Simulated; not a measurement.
**3 SH2 + 6 CH4 in a periodic box: molecular dynamics**

The plan is to see how the packed molecules move, order and perhaps react. The start is relaxed first. Runs: 300 steps of 0.75 fs under a Langevin thermostat at 400 K; 400 steps of 0.5 fs under a Langevin thermostat at 400 K. The molecules were packed at random to 0.591 g/cm³.

Program: an electronic-structure code. Level of theory: DFT LDA, plane waves, PAW, scalar-relativistic, no spin polarisation. These are calculated values, not measurements.

**1. The starting structure**

The cell holds 39 atoms (C6H30S3): a = 8.233 Å, b = 8.233 Å, c = 8.233 Å, α = 90.00°, β = 90.00°, γ = 90.00°.

The coordinates stand in the first input below.

**2. Relaxing the start**

input.yaml reads:

```yaml
accuracy: low
crystal:
  lattice:
    - [8.232746, 0.0, 0.0]
    - [0.0, 8.232746, 0.0]
    - [0.0, 0.0, 8.232746]
  atoms:
    - { symbol: S, position: [0.9593984, 0.0987479, 0.2074837] }
    - { symbol: H, position: [0.9353066, 0.1911072, 0.0757247] }
    - { symbol: H, position: [0.9401629, -0.0402923, 0.1252101] }
    - { symbol: S, position: [0.6948528, 0.5862919, 0.20535] }
    - { symbol: H, position: [0.7668796, 0.4528948, 0.1462867] }
    - { symbol: H, position: [0.8080342, 0.6859623, 0.1443017] }
    - { symbol: S, position: [0.6795623, 0.4075145, 0.6187572] }
    - { symbol: H, position: [0.7201151, 0.3376926, 0.4775075] }
    - { symbol: H, position: [0.5323551, 0.3382828, 0.6216045] }
    - { symbol: C, position: [0.3206457, 0.0409318, 0.0092039] }
    - { symbol: H, position: [0.4391934, 0.0747773, 0.057364] }
    - { symbol: H, position: [0.2799631, -0.0710733, 0.066808] }
    - { symbol: H, position: [0.3297645, 0.0225102, -0.1215476] }
    - { symbol: H, position: [0.233662, 0.137513, 0.0341912] }
    - { symbol: C, position: [0.6491365, 0.9084567, 0.5957029] }
    - { symbol: H, position: [0.6986506, 1.0311003, 0.5906653] }
    - { symbol: H, position: [0.5454133, 0.9060945, 0.6778878] }
    - { symbol: H, position: [0.742114, 0.825109, 0.6395984] }
    - { symbol: H, position: [0.6103682, 0.8715231, 0.4746599] }
    - { symbol: C, position: [0.2422576, 0.6123924, 0.2488341] }
    - { symbol: H, position: [0.3307034, 0.5140357, 0.2535019] }
    - { symbol: H, position: [0.1988118, 0.6384974, 0.371102] }
    - { symbol: H, position: [0.1402742, 0.5764339, 0.1725136] }
    - { symbol: H, position: [0.2992413, 0.7206025, 0.1982189] }
    - { symbol: C, position: [0.1987225, 0.0039626, 0.4809035] }
    - { symbol: H, position: [0.329026, -0.0189504, 0.4847054] }
    - { symbol: H, position: [0.1749235, 0.1112311, 0.4071096] }
    - { symbol: H, position: [0.1538651, 0.0241085, 0.6037872] }
    - { symbol: H, position: [0.1370754, -0.1005389, 0.4280117] }
    - { symbol: C, position: [0.9638565, 0.716704, 0.7719349] }
    - { symbol: H, position: [0.9466521, 0.8294854, 0.7048319] }
    - { symbol: H, position: [0.8757379, 0.7101144, 0.870475] }
    - { symbol: H, position: [1.0863413, 0.7133901, 0.8219844] }
    - { symbol: H, position: [0.9466947, 0.6138259, 0.6904485] }
    - { symbol: C, position: [0.0641011, 0.2889312, 0.6257558] }
    - { symbol: H, position: [0.0126498, 0.408229, 0.6510395] }
    - { symbol: H, position: [0.1673529, 0.2675574, 0.7057602] }
    - { symbol: H, position: [0.1041863, 0.283984, 0.4997115] }
    - { symbol: H, position: [-0.0277845, 0.1959544, 0.6465121] }
basis:
  ecutwfc: 420.0
kpoints:
  mp_grid: { grid: [1, 1, 1] }
hamiltonian:
  xc: lda
scf:
  occupations: { method: fermi_dirac, width: 0.05 }
  lower_state_search: "off"
relax:
  f_tol: 0.3
  max_steps: 15
  adjacent_minimum: "off"
```

Run with:

```bash
$ dft run input.yaml --threads 1 --pin off --max-ram 3072MiB --backend cpu --events-out ev --progress --plain --runs-dir out
```

The program printed:

```text
Warning: RAYON_NUM_THREADS=1 ignored (pool sized by the plan → 1); use --threads N
Engine: dft, aarch64-unknown-linux-gnu
Pseudopotentials: kind: paw
Pseudopotential: S, paw, valence charge 6, recommended cutoff 420 eV (normal), S.paw
Pseudopotential: H, paw, valence charge 1, recommended cutoff 420 eV (normal), H.paw
Pseudopotential: C, paw, valence charge 4, recommended cutoff 420 eV (normal), C.paw
Functional definition: SPW92
  exchange = slater_x
  correlation = pw_c
Crystal: 39 atoms, lattice volume = 558.000 Å³
Basis set: ecut = 420 eV, 11019 PW (Γ)
Bands: 75, of which v1, the nominal top of the filled ones, is band 36 counted from 1 (35 counted from 0)
Symmetry: 1 space group operations
Space group: P1 (ITA 1), of the structure as read, at distance tolerance 8.2e-5 Å
k-points: 1
Non-local potential: S, projectors of the file, l = 0: 2, l = 1: 2, l = 2: 2
Non-local potential: H, projectors of the file, l = 0: 2, l = 1: 1
Non-local potential: C, projectors of the file, l = 0: 2, l = 1: 2, l = 2: 1
PAW form: soft (Blöchl's): semilocal exchange-correlation on the pseudo side does not see the compensation charge
PAW frozen core: S, regenerated for the run's functional, and the local potential with it (the file was generated under x = pbe(κ = 0.804, μ = 0.2195149727645171), c = pbe(β = 0.06672455060314922))
PAW frozen core: C, regenerated for the run's functional, and the local potential with it (the file was generated under x = pbe(κ = 0.804, μ = 0.2195149727645171), c = pbe(β = 0.06672455060314922))
PAW one-centre angular grid: S, 110 points (default); XC on 64 Gauss nodes
PAW one-centre angular grid: H, 110 points (default); XC on 64 Gauss nodes
PAW one-centre angular grid: C, 110 points (default); XC on 64 Gauss nodes
Initial density: superposition of atomic densities (neutral atoms: chi_scale 0, normalization atom), corrected by the library's trained network
Initial wavefunctions: pseudopotential atomic-orbital guess
Functional: x = slater, c = lda
SCF iter   1: F=—  HF=-4539.383320 eV  |F-HF|=—  |Δ(HF+E_count)|=         —  Δρ=7.89e-3  dr2=2.62e-1  ethr=1.77e-3  ⟨swp⟩=6.0  Hψ=376  notcnv=0  defer=22
preconditioner: auto → Resta (q_TF=auto, 1.939 Å⁻¹)  ε∞=2.0  [insulator: Δε(μ)=3.552 eV  Ē_g=13.294 eV  σ=0.050 eV  W_gap=1.00  n_scr=80 (ndim 8)  ℏωp=13.3 eV  f_vac=0.272  D(μ)=0.00/eV (n_scr^D=0)  ε∞_Penn≈2.0]
SCF iter   2: F=—  HF=-4539.310709 eV  |F-HF|=—  |Δ(HF+E_count)|=   7.26e-2  Δρ=2.78e-3  dr2=3.68e-2  ethr=3.64e-4  ⟨swp⟩=3.0  Hψ=128  notcnv=0  defer=34
SCF iter   3: F=—  HF=-4539.302379 eV  |F-HF|=—  |Δ(HF+E_count)|=   8.33e-3  Δρ=8.25e-4  dr2=4.26e-3  ethr=5.11e-5  ⟨swp⟩=2.0  Hψ=73  notcnv=0  defer=34
SCF iter   4: F=—  HF=-4539.302177 eV  |F-HF|=—  |Δ(HF+E_count)|=   2.02e-4  Δρ=1.64e-4  dr2=2.85e-4  ethr=5.92e-6  ⟨swp⟩=2.0  Hψ=68  notcnv=0  defer=34
SCF iter   5: F=—  HF=-4539.302332 eV  |F-HF|=—  |Δ(HF+E_count)|=   1.55e-4  Δρ=6.66e-5  dr2=3.61e-5  ethr=3.96e-7  ⟨swp⟩=3.0  Hψ=111  notcnv=0  defer=34
SCF iter   6: F=-4539.302341 eV  HF=-4539.302340 eV  |F-HF|=1.32e-6  |Δ(HF+E_count)|=   8.36e-6  Δρ=1.30e-5  dr2=1.52e-6  ethr=5.01e-8  ⟨swp⟩=4.0  Hψ=177  notcnv=0
SCF 1 converged in 6 iterations: F = -4539.302341 eV  dr2 = 1.52e-6
relax step   1: F+E_penalty+E_count = -4539.30234142 eV  Δ(F+E_penalty+E_count) = +0.000e0 eV  max|allowed force component| = 5.510e-1 eV/Å  Δτ_max = 0.0000 Å  (6 SCF iters, dr2 threshold 1.00e-4 eV, accepted)
Initial density: handed on by an earlier stage of this run
Initial wavefunctions: those handed on with the density
iter 1 solved again at ethr=5.86e-4 eV; its pass at ethr=3.10e-3 eV (dr2=4.22e-1 eV) is discarded
SCF iter   1: F=—  HF=-4539.743620 eV  |F-HF|=—  |Δ(HF+E_count)|=         —  Δρ=1.19e-2  dr2=4.38e-1  ethr=5.86e-4  ⟨swp⟩=1.0  Hψ=274  notcnv=0  defer=34
preconditioner: auto → Resta (q_TF=auto, 1.939 Å⁻¹)  ε∞=2.0  [insulator: Δε(μ)=3.565 eV  Ē_g=13.211 eV  σ=0.050 eV  W_gap=1.00  n_scr=80 (ndim 8)  ℏωp=13.3 eV  f_vac=0.259  D(μ)=0.00/eV (n_scr^D=0)  ε∞_Penn≈2.0]
SCF iter   2: F=—  HF=-4539.636149 eV  |F-HF|=—  |Δ(HF+E_count)|=   1.07e-1  Δρ=5.22e-3  dr2=6.56e-2  ethr=5.86e-4  ⟨swp⟩=2.0  Hψ=67  notcnv=0  defer=34
SCF iter   3: F=—  HF=-4539.623896 eV  |F-HF|=—  |Δ(HF+E_count)|=   1.23e-2  Δρ=9.26e-4  dr2=2.63e-3  ethr=9.11e-5  ⟨swp⟩=2.0  Hψ=76  notcnv=0  defer=34
SCF iter   4: F=—  HF=-4539.623678 eV  |F-HF|=—  |Δ(HF+E_count)|=   2.17e-4  Δρ=1.99e-4  dr2=2.01e-4  ethr=3.65e-6  ⟨swp⟩=2.0  Hψ=67  notcnv=0  defer=34
SCF iter   5: F=—  HF=-4539.623700 eV  |F-HF|=—  |Δ(HF+E_count)|=   2.15e-5  Δρ=4.38e-5  dr2=1.47e-5  ethr=2.79e-7  ⟨swp⟩=2.0  Hψ=63  notcnv=0  defer=34
SCF iter   6: F=—  HF=-4539.624008 eV  |F-HF|=—  |Δ(HF+E_count)|=   3.08e-4  Δρ=1.56e-5  dr2=2.06e-6  ethr=2.04e-8  ⟨swp⟩=2.0  Hψ=102  notcnv=0  defer=34
SCF iter   7: F=—  HF=-4539.624009 eV  |F-HF|=—  |Δ(HF+E_count)|=   1.06e-6  Δρ=4.25e-6  dr2=1.29e-7  ethr=2.86e-9  ⟨swp⟩=2.0  Hψ=77  notcnv=0  defer=34
SCF iter   8: F=-4539.624009 eV  HF=-4539.624009 eV  |F-HF|=1.61e-8  |Δ(HF+E_count)|=   1.10e-7  Δρ=1.24e-6  dr2=1.42e-8  ethr=1.39e-10  ⟨swp⟩=4.0  Hψ=187  notcnv=0
SCF 2 converged in 8 iterations: F = -4539.624009 eV  dr2 = 1.42e-8
relax step   2: F+E_penalty+E_count = -4539.62400878 eV  Δ(F+E_penalty+E_count) = -3.217e-1 eV  max|allowed force component| = 2.088e-1 eV/Å  Δτ_max = 0.1987 Å  (8 SCF iters, accepted)
SCF converged after 8 iterations
Free energy (F): -4539.624009 eV
Harris-Foulkes:  -4539.624009 eV  (|F-HF|=1.61e-8)
Internal energy: -4539.624009 eV  (E = F + TS)
E sigma→0 (E₀):  -4539.624009 eV
Fermi energy:    -1.117929 eV
--- Per-component energies (eV) ---
  E_band       = -594.184591
  E_kinetic    = 1270.640151
  E_local      = -3398.051705  (includes V_loc(G=0)·N_el)
  E_nonlocal   = 308.599995
  E_hartree    = 1130.194351
  E_xc         = -829.767383
  E_vxc        = -951.820444  (∫ρ·V_xc dr)
  E_paw        = -2274.644351  (= ΣΔE_a)
  E_vpaw       = -83.903247  (= ΣTr[D̂ρ^β])
  E_aug_tail   = -0.038542  (compensation charges beyond the density's cutoff)
  E_ewald      = -747.393111
  E_core_change = 0.836588  (= ΣΔE_core)
  E_smearing   = -0.000000  (= −TS)
  E_closure    = 0.000000  (closes the sum)
  Σ components = -4539.624009   (vs F -4539.624009, Δ=0.00e0)
--- Forces (eV/Å), atoms counted from 1 ---
  atom   1  S     -0.19419097    -0.03322032    -0.16192624
  atom   2  H     -0.05309030    -0.02009502    -0.04393242
  atom   3  H      0.03204347     0.20881174     0.11410797
  atom   4  S     -0.16429098     0.10447646     0.15277709
  atom   5  H      0.07430418    -0.13788504    -0.09365528
  atom   6  H      0.13472640     0.07348062    -0.12961531
  atom   7  S     -0.01480334     0.11618715     0.19206526
  atom   8  H      0.01862162    -0.09008682    -0.10855534
  atom   9  H     -0.16562890    -0.07850651    -0.05575919
  atom  10  C      0.03526744     0.01560075    -0.05913095
  atom  11  H      0.08878285    -0.00255121     0.00621902
  atom  12  H     -0.02397609    -0.07771378     0.02515988
  atom  13  H      0.03617839    -0.02236735    -0.10735507
  atom  14  H     -0.05900419     0.07467554     0.01662343
  atom  15  C      0.00164055     0.05752433    -0.02181038
  atom  16  H      0.00063176     0.07069395    -0.00523850
  atom  17  H     -0.10384130     0.02484072     0.04216173
  atom  18  H     -0.02284474    -0.08147695    -0.00885718
  atom  19  H     -0.06471711    -0.02011883    -0.10937898
  atom  20  C     -0.04337890    -0.04044774     0.00775554
  atom  21  H      0.05106651    -0.05191401     0.00138493
  atom  22  H     -0.03373844    -0.00141536     0.07467086
  atom  23  H     -0.06977292    -0.02581007    -0.04420518
  atom  24  H      0.05968075     0.05957546    -0.00353891
  atom  25  C      0.09138429    -0.10658172     0.03230113
  atom  26  H      0.14218243    -0.16262705     0.03092160
  atom  27  H      0.01907517     0.02528635    -0.09506586
  atom  28  H      0.01627973    -0.06298196     0.07652658
  atom  29  H      0.02755657    -0.15351815    -0.03575040
  atom  30  C      0.11095780     0.07729325     0.08712889
  atom  31  H      0.07411859     0.09214381     0.00766753
  atom  32  H     -0.07863723     0.00377500     0.06272390
  atom  33  H      0.09818633    -0.05492311     0.05647452
  atom  34  H     -0.04052733     0.03261663    -0.03503745
  atom  35  C      0.03826853     0.04053032     0.07168474
  atom  36  H     -0.01641949     0.04314341     0.11454643
  atom  37  H      0.04353815     0.01822721     0.03608776
  atom  38  H      0.01786480     0.07452809    -0.10002140
  atom  39  H     -0.06351188     0.01085548     0.00984952
  max |Σ_I F_I| component: 2.53e-5 eV/Å
--- Relaxed structure (2 steps of the walk, 2 accepted, 0 SCFs on fresh bases) ---
  F+E_penalty+E_count = -4539.62400878 eV   max|allowed force component| = 2.088e-1 eV/Å
  atoms:
    - { symbol: S, position: [0.9366480927274359, 0.10678999676031911, 0.20679332251955818] }
    - { symbol: H, position: [0.9284959507536398, 0.19121071948224275, 0.06550276315883839] }
    - { symbol: H, position: [0.9423012548595955, -0.03678428099629887, 0.12383950576022398] }
    - { symbol: S, position: [0.6957887566169672, 0.5884001282713242, 0.20610852541040792] }
    - { symbol: H, position: [0.7669519340488089, 0.4539689389360609, 0.14497016781174177] }
    - { symbol: H, position: [0.8102362287786097, 0.6854291616656824, 0.14042713906833423] }
    - { symbol: S, position: [0.6752867956288469, 0.40697780035566977, 0.6213145677515772] }
    - { symbol: H, position: [0.7190691601133532, 0.3365531766774745, 0.4799774342098747] }
    - { symbol: H, position: [0.5278182604179142, 0.33626674048474564, 0.6189007325308813] }
    - { symbol: C, position: [0.3230981873295392, 0.04084362172806156, 0.006656241885761346] }
    - { symbol: H, position: [0.4421431614855446, 0.07394107180775474, 0.05563944205320777] }
    - { symbol: H, position: [0.28065478127755317, -0.0708834018442677, 0.06515420180165996] }
    - { symbol: H, position: [0.3322762503640684, 0.02183309505277888, -0.1247171329994702] }
    - { symbol: H, position: [0.2358909395200969, 0.13775459755091077, 0.03228405097282655] }
    - { symbol: C, position: [0.6454120259483286, 0.9098855308522888, 0.5937970562808003] }
    - { symbol: H, position: [0.6977223433630799, 1.0321974827822844, 0.5898658744577386] }
    - { symbol: H, position: [0.5414771748488064, 0.9082955980331793, 0.6767738614331541] }
    - { symbol: H, position: [0.7363238874681675, 0.8237233030169736, 0.6372679110727757] }
    - { symbol: H, position: [0.6065206083900734, 0.873145359185165, 0.47203656985124776] }
    - { symbol: C, position: [0.24152037165129597, 0.6118772241627115, 0.24937805197457358] }
    - { symbol: H, position: [0.3305467401060186, 0.5133021893698263, 0.25390721183603016] }
    - { symbol: H, position: [0.1977416547237071, 0.6379421122861935, 0.3722089314588838] }
    - { symbol: H, position: [0.13922602720792682, 0.5762773038566584, 0.17212927021703237] }
    - { symbol: H, position: [0.2997986743668482, 0.7204563843809728, 0.1992683254784841] }
    - { symbol: C, position: [0.20643906754792846, -0.007180684342380948, 0.48156950927643405] }
    - { symbol: H, position: [0.3370828559679043, -0.030622815891905283, 0.4868642317465485] }
    - { symbol: H, position: [0.18438690458732188, 0.09958691973044452, 0.40634858952707503] }
    - { symbol: H, position: [0.15908936232141468, 0.015389674225052542, 0.6036628130903695] }
    - { symbol: H, position: [0.14286224976586004, -0.11062324784985118, 0.4274427300432628] }
    - { symbol: C, position: [0.9676928457426323, 0.7178366375854689, 0.7748250315094106] }
    - { symbol: H, position: [0.9547842978157903, 0.8323873205365064, 0.7086420843868882] }
    - { symbol: H, position: [0.8763130087543273, 0.7116733701064673, 0.8716525803541706] }
    - { symbol: H, position: [1.0902425272418974, 0.7099323322130732, 0.82601024583171] }
    - { symbol: H, position: [0.947129350650492, 0.616676345880546, 0.690854445190687] }
    - { symbol: C, position: [0.06216180333521796, 0.2966383684811886, 0.6296950141574692] }
    - { symbol: H, position: [0.010629583364401686, 0.41497885141581264, 0.6602259549013798] }
    - { symbol: H, position: [0.16742639089006436, 0.2707981041837239, 0.7070559674515517] }
    - { symbol: H, position: [0.10076931748512896, 0.2963753193201468, 0.5027303798111498] }
    - { symbol: H, position: [-0.029691627466609076, 0.2018445505469934, 0.6468379967257482] }
```

Wall time 4.7 s (1 thread of Arm Neoverse V1, shared host); peak memory 0.43 GiB.

Step by step:

| step | energy from step 1 (eV/cell) | largest force component (eV/Å) |
| --- | --- | --- |
| 1 | 0.0000 | 0.5510 |
| 2 | -0.3217 | 0.2088 |

Step 1 is the start.

The atom that moved most is S1, by 0.20 Å.

(Continued in part 2 of 3.)
